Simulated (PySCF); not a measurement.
# PBE/def2-SVP run of Li2H2O2 ((LiOH)2 ring)

What is the vertical singlet–triplet gap of Li2H2O2 ((LiOH)2 ring) at PBE/def2-SVP? Input form: a Python script.

The results are computed with PySCF 2.14.0.

**1. The molecule**

The species is Li2H2O2 (6 atoms), meant as a singlet with charge 0. The shape comes from GFN2-xTB, which is rough for such elements, and wasn't checked as a minimum.

Bond lengths: Li1–O2 1.747 Å, O2–Li3 1.747 Å, Li1–O4 1.748 Å, Li3–O4 1.748 Å, O2–H5 0.955 Å, O4–H6 0.955 Å. Angles: Li1–O2–Li3 79.6°, O2–Li1–O4 100.4°, O2–Li3–O4 100.4°, Li1–O4–Li3 79.6°, Li1–O2–H5 140.2°, Li3–O2–H5 140.2°, Li1–O4–H6 140.3°, Li3–O4–H6 140.2°.

**2. The energy at PBE/def2-SVP**

run.py

```python
# (LiOH)2 ring
from pyscf import gto, dft

molecule = gto.Mole()
molecule.atom = [
    ('Li', (0.807460, -0.194960, 0.749300)),
    ('O', (-0.356790, 1.105830, 0.672450)),
    ('Li', (-0.805350, 0.196950, -0.750290)),
    ('O', (0.357390, -1.105580, -0.672660)),
    ('H', (-0.608920, 1.893940, 1.149240)),
    ('H', (0.606200, -1.896180, -1.148040)),
]
molecule.verbose = 4
molecule.charge = 0
molecule.basis = 'def2-svp'
molecule.max_memory = 1860
molecule.build()

calc0 = dft.RKS(molecule, xc='pbe')
calc0.conv_tol = 1e-10
calc0.grids.level = 0
calc0.kernel()
if not calc0.converged:
    calc0 = calc0.newton().run(calc0.mo_coeff, calc0.mo_occ)

e_final = calc0.e_tot
print('Final energy', e_final)
```

Run with:

```
$ OMP_NUM_THREADS=1 python run.py
```

The log of the run:

```text
PySCF version 2.14.0

[... 79 lines left out ...]
converged SCF energy = -166.470002144664
Final energy -166.4700021446638
```

It took 0.78 s on 1 thread of Arm Neoverse V2, shared host; peak memory 0.13 GiB.

**3. The triplet**

job.py

```python
from pyscf import gto, dft

mol = gto.M(
    atom='''
Li     0.807460    -0.194960     0.749300
O     -0.356790     1.105830     0.672450
Li    -0.805350     0.196950    -0.750290
O      0.357390    -1.105580    -0.672660
H     -0.608920     1.893940     1.149240
H      0.606200    -1.896180    -1.148040
''',
    charge=0,
    spin=2,
    max_memory=1860,
    basis='def2-svp',
    verbose=4,
)

myscf = dft.UKS(mol, xc='pbe')
myscf.grids.level = 0
myscf.conv_tol = 1e-10
myscf.kernel()
if not myscf.converged:
    myscf = myscf.newton().run(myscf.mo_coeff, myscf.mo_occ)

energy = myscf.e_tot
print('E = %.10f Eh' % energy)
```

Run with:

```
$ OMP_NUM_THREADS=1 python job.py
```

The log of the run:

```text
PySCF version 2.14.0

[... 64 lines left out ...]
[... the frontier-level lines of each cycle are left out ...]
[... 11 lines left out ...]
[... 11 lines left out ...]
[... 11 lines left out ...]
[... 11 lines left out ...]
[... 11 lines left out ...]
[... 5 lines left out ...]

cycle= 13 E= -166.303510109889  delta_E= -2.57e-09  |g|= 2.46e-05  |ddm|= 5.43e-05


cycle= 14 E= -166.303510110254  delta_E= -3.64e-10  |g|= 3.05e-06  |ddm|= 2.06e-05


cycle= 15 E= -166.303510110259  delta_E= -5.6e-12  |g|= 7.35e-07  |ddm|= 2.52e-06


Extra cycle  E= -166.303510110129  delta_E= 1.3e-10  |g|= 1.47e-05  |ddm|= 1.48e-05
converged SCF energy = -166.303510110129  <S^2> = 2.003384  2S+1 = 3.0022552
E = -166.3035101101 Eh
```

Run time: 1.1 s. Hardware: 1 thread of Arm Neoverse V2, shared host; peak memory 0.13 GiB.

**4. Outcome**

At PBE/def2-SVP:

| quantity | value |
| --- | --- |
| singlet: total energy | -166.47000 Eh |
| singlet: dipole moment | 0.00 D |
| singlet: HOMO energy | -4.56 eV |
| singlet: LUMO energy | -0.75 eV |
| singlet: HOMO–LUMO gap | 3.81 eV |
| triplet: total energy | -166.30351 Eh |
| triplet: dipole moment | 0.01 D |
| triplet: HOMO energy (highest over α and β) | -2.18 eV |
| triplet: ⟨S²⟩ | 2.003 |
| vertical energy of the triplet above the singlet | 4.530 eV |

In words: At this shape the triplet lies 4.53 eV (437 kJ/mol) above the singlet.
